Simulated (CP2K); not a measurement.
# GeF3 (SMILES [F][Ge]([F])[F]) at GFN2-xTB, part 2 of 2

CP2K 2026.2. Earlier steps stand in the parts before.

## (3) The singlet anion at the same level

The input, calc.inp:

```
&FORCE_EVAL
  METHOD QUICKSTEP
  &DFT
    CHARGE -1
    MULTIPLICITY 1
    &QS
      METHOD XTB
      EPS_DEFAULT 1.0E-10
      &XTB
        GFN_TYPE TBLITE
        &TBLITE
          METHOD GFN2
        &END TBLITE
        CHECK_ATOMIC_CHARGES F
      &END XTB
    &END QS
    &POISSON
      PERIODIC NONE
      POISSON_SOLVER ANALYTIC
    &END POISSON
    &SCF
      SCF_GUESS ATOMIC
      EPS_SCF 1.0E-07
      MAX_SCF 150
      ADDED_MOS 2
      &DIAGONALIZATION
        ALGORITHM STANDARD
      &END DIAGONALIZATION
      &MIXING
        METHOD DIRECT_P_MIXING
        ALPHA 0.4
      &END MIXING
      &SMEAR ON
        METHOD FERMI_DIRAC
        ELECTRONIC_TEMPERATURE [K] 300
      &END SMEAR
    &END SCF
    &PRINT
      &MOMENTS
        PERIODIC F
        REFERENCE COM
        MAX_MOMENT 1
      &END MOMENTS
      &MO ON
        ENERGIES T
        OCCUPATION_NUMBERS T
        NDIGITS 6
        &EACH
          QS_SCF 0
        &END EACH
        ADD_LAST NUMERIC
      &END MO
      &HIRSHFELD OFF
      &END HIRSHFELD
    &END PRINT
  &END DFT
  &SUBSYS
    &CELL
      ABC [angstrom] 14.1 14.3 13.9
      PERIODIC NONE
    &END CELL
    &COORD
      F      8.083050     6.340250     7.889850
      Ge     7.630450     6.587250     6.248350
      F      6.016950     6.009950     6.093950
      F      7.565250     8.290050     6.010150
    &END COORD
  &END SUBSYS
  &PRINT
    &FORCES ON
    &END FORCES
  &END PRINT
&END FORCE_EVAL

&GLOBAL
  PROJECT_NAME calc
  RUN_TYPE ENERGY_FORCE
  PRINT_LEVEL MEDIUM
&END GLOBAL
```

Started as:

```console
$ OMP_NUM_THREADS=1 cp2k.psmp -i calc.inp -o calc.out
```

Log:

```text
CP2K| version string:                                       CP2K version 2026.2
 CP2K| Input file name                                                  calc.inp

 GLOBAL| Basis set file name                                           BASIS_SET
 GLOBAL| Potential file name                                           POTENTIAL
 GLOBAL| Coordinate file name                                      __STD_INPUT__
 GLOBAL| Method name                                                        CP2K
 GLOBAL| Project name                                                       calc
 GLOBAL| Run type                                                   ENERGY_FORCE
 GLOBAL| FFT library                                                       FFTW3
 GLOBAL| Diagonalization library                                       ScaLAPACK
 GLOBAL| Global print level                                               MEDIUM
 GLOBAL| Total number of message passing processes                             1
 GLOBAL| Number of threads for this process                                    1
 GLOBAL| CPU model name                                 Intel(R) Xeon(R) 6975P-C

 CELL| Volume [angstrom^3]:                                          2802.657000
 CELL| Vector a [angstrom]:      14.100     0.000     0.000   |a| =    14.100000
 CELL| Vector b [angstrom]:       0.000    14.300     0.000   |b| =    14.300000
 CELL| Vector c [angstrom]:       0.000     0.000    13.900   |c| =    13.900000
 CELL| Angle (b,c), alpha [degree]:                                    90.000000
 CELL| Angle (a,c), beta  [degree]:                                    90.000000
 CELL| Angle (a,b), gamma [degree]:                                    90.000000
 CELL| Numerically orthorhombic:                                             YES
 CELL| Periodicity                                                          NONE

 GENERATE|  Preliminary Number of Bonds generated:                             0
 GENERATE|  Achieved consistency in connectivity generation.

                  #####   #####        #     #   #     #       #
                 #     # #     #      #    ##### #     #   # #####  ####
                 #     # #           #       #   ###   #       #   #    #
                 #     #  #####     #        #   #  #  #   #   #   ######
                 #   # #       #   #         #   #   # #   #   #   #
                 #    #  #     #  #          #   #  #  # # #   #    #   #
                  #### #  #####  #           #   ###   ##  #   #     ###

                                   GFN2-xTB
                                 Version 0.0
                            Johann V. Pototschnig

 xTB| Parameter file                                             xTB1_parameters
 xTB| Basis expansion STO-NG                                                   6
 xTB| Basis expansion STO-NG for Hydrogen                                      4
 xTB| Repulsive pair potential accuracy                               0.1000E-09
 xTB| Repulsive enhancement factor                                      0.000000
 xTB| Halogen interaction potential                                            T
 xTB| Halogen interaction potential cutoff radius                         20.000
 xTB| Nonbonded interactions                                                   F
 xTB| vdW potential type:                                              DFTD3(BJ)
 xTB| D3 Dispersion: Parameter                                         dftd3.dat
 xTB| Huckel constants ks kp kd                        1.850     2.250     2.000
 xTB| Huckel constants ksp k2sh                                  2.080     2.850
 xTB| Mataga-Nishimoto exponent                                            2.000
 xTB| Repulsion potential exponent                                         1.500
 xTB| Coordination number scaling kcn(s) kcn(p) kc     0.006    -0.003    -0.005
 xTB| Electronegativity scaling                                           -0.007
 xTB| Halogen potential scaling kxr kx2                          1.300     0.440
 xTB| SCC mixer:                                                       AUTO
 xTB| tblite accuracy:                                                 1.000E+00
 xTB| tblite SCC mixer damping:                                            0.400
 xTB| tblite SCC mixer iterations:                                           250
 xTB| tblite SCC mixer memory:                                               250
 xTB| tblite SCC mixer solver:                                         GVD
 xTB| tblite SCC mixer omega0:                                         1.000E-02
 xTB| tblite SCC mixer min weight:                                     1.000E+00
 xTB| tblite SCC mixer max weight:                                     1.000E+05
 xTB| tblite SCC mixer weight factor:                                  1.000E-02

 ATOMIC KIND INFORMATION

  1. Atomic kind: F                                     Number of atoms:       3

     Orbital Basis Set                                                 F _STO-4G

       Number of orbital shell sets:                                           2
       Number of orbital shells:                                               2
       Number of primitive Cartesian functions:                                8
       Number of Cartesian basis functions:                                    4
       Number of spherical basis functions:                                    4
       Norm type:                                                              3

     AE Potential information for                                       Fluorine
       Gaussian exponent of the core charge distribution:               3.858025
       Electronic configuration (s p d ...):                       2   5   0   0

  2. Atomic kind: Ge                                    Number of atoms:       1

     Orbital Basis Set                                                 Ge_STO-4G

       Number of orbital shell sets:                                           3
       Number of orbital shells:                                               3
       Number of primitive Cartesian functions:                               11
       Number of Cartesian basis functions:                                   10
       Number of spherical basis functions:                                    9
       Norm type:                                                              3

     AE Potential information for                                      Germanium
       Gaussian exponent of the core charge distribution:               1.343725
       Electronic configuration (s p d ...):                       2   2   0   0

 MOLECULE KIND INFORMATION

 All atoms are their own molecule, skipping detailed information

 TOTAL NUMBERS AND MAXIMUM NUMBERS

  Total number of            - Atomic kinds:                                   2
                             - Atoms:                                          4
                             - Shell sets:                                     9
                             - Shells:                                         9
                             - Primitive Cartesian functions:                 35
                             - Cartesian basis functions:                     22
                             - Spherical basis functions:                     21

  Maximum angular momentum of the orbital basis functions:                     2

 MODULE QUICKSTEP: ATOMIC COORDINATES IN ANGSTROM

   Atom Kind Element         X             Y             Z       Z(eff)     Mass
      1    1 F     9      8.083050      6.340250      7.889850   7.0000  18.9984
      2    2 Ge   32      7.630450      6.587250      6.248350   4.0000  72.6400
      3    1 F     9      6.016950      6.009950      6.093950   7.0000  18.9984
      4    1 F     9      7.565250      8.290050      6.010150   7.0000  18.9984

 SCF PARAMETERS         Density guess:                                    ATOMIC
                        --------------------------------------------------------
                        max_scf:                                             150
                        max_scf_history:                                       0
                        max_diis:                                              4
                        --------------------------------------------------------
                        eps_scf:                                        1.00E-07
                        eps_scf_history:                                0.00E+00
                        eps_diis:                                       1.00E-01
                        eps_eigval:                                     1.00E-05
                        --------------------------------------------------------
                        level_shift [a.u.]:                             0.000000
                        added MOs                                         8    0
                        --------------------------------------------------------
                        Mixing method:                           DIRECT_P_MIXING
                        --------------------------------------------------------
                        Smear method:                                FERMI_DIRAC
                        Electronic temperature [K]:                        300.0
                        Electronic temperature [a.u.]:                  9.50E-04
                        Accuracy threshold:                             1.00E-10
                        --------------------------------------------------------
                        No outer SCF

 PW_GRID| Information for grid number                                          1
 PW_GRID| Cutoff [a.u.]                                                      1.0
 PW_GRID| spherical cutoff:                                                   NO
 PW_GRID|   Bounds   1             -6       5                Points:          12
 PW_GRID|   Bounds   2             -7       7                Points:          15
 PW_GRID|   Bounds   3             -6       5                Points:          12
 PW_GRID| Volume element (a.u.^3)   8.756         Volume (a.u.^3)     18913.2672
 PW_GRID| Grid span                                                    FULLSPACE

 POISSON| Solver                                                        ANALYTIC
 POISSON| Periodicity                                                       NONE

 Extrapolation method: initial_guess

 Number of electrons:                                                         26
 Number of occupied orbitals:                                                 13
 Number of molecular orbitals:                                                21

 Number of orbital functions:                                                 21
 Number of independent orbital functions:                                     21

 SCF WAVEFUNCTION OPTIMIZATION

  Step     Update method      Time    Convergence         Total energy    Change
  ------------------------------------------------------------------------------
     1 TBLite/Diag 0.40E+00    0.0     0.22539819       -16.1804543964 -1.62E+01
     2 TBLite/Diag 0.40E+00    0.0     0.25528419       -16.4397329327 -2.59E-01
     3 TBLite/Diag 0.40E+00    0.0     0.07952275       -16.5144345003 -7.47E-02
     4 TBLite/Diag 0.40E+00    0.0     0.00679180       -16.5162078460 -1.77E-03
     5 TBLite/Diag 0.40E+00    0.0     0.01100959       -16.5173073162 -1.10E-03
     6 TBLite/Diag 0.40E+00    0.0     0.00014266       -16.5173075154 -1.99E-07
     7 TBLite/Diag 0.40E+00    0.0     0.00007344       -16.5173075164 -1.07E-09
     8 TBLite/Diag 0.40E+00    0.0     0.00000325       -16.5173075166 -1.50E-10
     9 TBLite/Diag 0.40E+00    0.0     0.00000163       -16.5173075166 -1.72E-11
    10 TBLite/Diag 0.40E+00    0.0     0.00000011       -16.5173075166 -2.31E-13
    11 TBLite/Diag 0.40E+00    0.0     0.00000007       -16.5173075166 -3.55E-14

  *** SCF run converged in    11 steps ***

  Core Hamiltonian energy:                                    -16.68858271589315
  Repulsive potential energy:                                   0.01135436420589
  Electrostatic energy:                                         0.16168376148897
  Self-consistent dispersion energy:                           -0.00176300732182
  Non-self consistent dispersion energy:                        0.00000008090495
  Correction for halogen bonding:                               0.00000000000000
  Electronic entropic energy:                                  -0.00000000000000
  Fermi energy:                                                 0.13553228939008

  Total energy:                                               -16.51730751661516
  Total energy (extrapolated to T->0):                        -16.51730751661516

 MULLIKEN POPULATION ANALYSIS

  # Atom   Element   Kind        Atomic population                    Net charge
       1     F          1                 7.443572                     -0.443572
       3     F          1                 7.443585                     -0.443585
       4     F          1                 7.443588                     -0.443588
       2     Ge         2                 3.669255                      0.330745
 # Total charge                          26.000000                     -1.000000

 TB_DIPOLE| Dipole type                                             non-periodic
 TB_DIPOLE| Ref. Point [Bohr]      14.07989892      12.69139435      12.15354647
 TB_DIPOLE| Moment [a.u.]           0.68823383      -0.49312434      -0.70097864
 TB_DIPOLE| Moment [Debye]          1.74931575      -1.25339694      -1.78170983
 TB_DIPOLE| Derivative [a.u.]       0.00000000       0.00000000       0.00000000

 MO| EIGENVALUES AND OCCUPATION NUMBERS
 MO|
 MO|  Index      Eigenvalue [a.u.]        Eigenvalue [eV]             Occupation
 MO|      1              -0.553484             -15.061072               2.000000
 MO|      2              -0.547800             -14.906397               2.000000
 MO|      3              -0.547795             -14.906262               2.000000
 MO|      4              -0.342927              -9.331522               2.000000
 MO|      5              -0.270844              -7.370053               2.000000
 MO|      6              -0.270844              -7.370028               2.000000
 MO|      7              -0.264699              -7.202823               2.000000
 MO|      8              -0.255702              -6.957993               2.000000
 MO|      9              -0.255700              -6.957946               2.000000
 MO|     10              -0.248376              -6.758659               2.000000
 MO|     11              -0.247820              -6.743532               2.000000
 MO|     12              -0.247818              -6.743478               2.000000
 MO|     13              -0.138344              -3.764537               2.000000
 MO|     14               0.169112               4.601785               0.000000
 MO|     15               0.169121               4.602023               0.000000
 MO|     16               0.220009               5.986736               0.000000
 MO|     17               0.366261               9.966456               0.000000
 MO|     18               0.366263               9.966530               0.000000
 MO|     19               0.424277              11.545177               0.000000
 MO|     20               1.074934              29.250436               0.000000
 MO|     21               1.074960              29.251156               0.000000
 MO| Sum:                                                              26.000000
 MO| E(Fermi):            0.135532 a.u.          3.688021 eV
 MO| Band gap:            0.307457 a.u.          8.366322 eV

 ENERGY| Total FORCE_EVAL ( QS ) energy [hartree]            -16.517307516615162

 FORCES| Atomic forces [hartree/bohr]
 FORCES|   Atom     x               y               z               |f|
 FORCES|      1  1.00045956E-03  1.81104572E-03  6.77580584E-02   6.77896400E-02
 FORCES|      2  8.15089858E-02 -5.83991984E-02 -8.30418164E-02   1.30192643E-01
 FORCES|      3 -6.65741213E-02 -8.99136158E-03  9.01227367E-03   6.77803754E-02
 FORCES|      4 -1.59353241E-02  6.55795143E-02  6.27148431E-03   6.77786011E-02
 FORCES| Sum    -4.16333634E-17  0.00000000E+00 -9.54097912E-18
 FORCES| Total atomic force                                       4.27126121E-17

 MEMORY| Estimated peak process memory [MiB]                                 189

 -------------------------------------------------------------------------------
 ----                             MULTIGRID INFO                            ----
 -------------------------------------------------------------------------------
 total grid count     :           380              cutoff [a.u.]            1.00

 -------------------------------------------------------------------------------
 -                                                                             -
 -                                T I M I N G                                  -
 -                                                                             -
 -------------------------------------------------------------------------------
 SUBROUTINE                       CALLS  ASD         SELF TIME        TOTAL TIME
                                MAXIMUM       AVERAGE  MAXIMUM  AVERAGE  MAXIMUM
 CP2K                                 1  1.0    0.005    0.005    0.044    0.044
 qs_forces                            1  2.0    0.000    0.000    0.032    0.032
 qs_energies                          1  3.0    0.000    0.000    0.030    0.030
 scf_env_do_scf                       1  4.0    0.000    0.000    0.024    0.024
 scf_env_do_scf_inner_loop           11  5.0    0.002    0.002    0.024    0.024
 qs_scf_new_mos                      11  6.0    0.000    0.000    0.019    0.019
 cp_dbcsr_plus_fm_fm_t               13  7.8    0.000    0.000    0.011    0.011
 calculate_dm_sparse                 12  7.0    0.000    0.000    0.010    0.010
 dbcsr_multiply_generic              13  8.8    0.000    0.000    0.008    0.008
 qs_init_subsys                       1  2.0    0.001    0.001    0.005    0.005
 copy_dbcsr_to_fm                    23  7.3    0.000    0.000    0.005    0.005
 make_m2s                            26  9.8    0.000    0.000    0.004    0.004
 dbcsr_complete_redistribute         49  9.1    0.002    0.002    0.004    0.004
 eigensolver                         12  7.0    0.000    0.000    0.004    0.004
 qs_diis_b_step                      10  7.0    0.000    0.000    0.003    0.003
 -------------------------------------------------------------------------------

 -------------------------------------------------------------------------------
```

Run time: 1 s. Hardware: 1 thread of Intel Xeon 6975P-C (Granite Rapids), shared host; peak memory 0.18 GiB.

## (4) Results

This closing draws on all 2 parts.

Level: GFN2-xTB.

| quantity | value |
| --- | --- |
| doublet GeF3: total energy | -16.22329 Eh |
| doublet GeF3: dipole moment (from atomic charges alone) | 1.62 D |
| doublet GeF3: HOMO energy (highest over α and β) | -12.50 eV |
| doublet GeF3: LUMO energy (lowest over α and β) | -12.19 eV |
| doublet GeF3: largest force on an atom | 1.992 eV/Å |
| singlet anion: total energy | -16.51731 Eh |
| singlet anion: HOMO energy | -3.76 eV |
| singlet anion: LUMO energy | 4.60 eV |
| singlet anion: HOMO–LUMO gap | 8.37 eV |
| singlet anion: largest force on an atom | 6.695 eV/Å |
| vertical electron affinity (to the singlet anion) | 8.001 eV |

**Reading.** At fixed nuclei the extra electron is bound by 8.00 eV (772 kJ/mol). The largest force (doublet GeF3) is 1.99 eV/Å: the shape isn't a stationary point for this species at this level. A minimal valence basis can't be trusted even for the sign of an electron affinity. No empirical shift is applied, and without it xTB methods put this difference several eV too high. The dipole (doublet GeF3) comes from point charges on the atoms alone, without atomic dipoles, so it is partial.
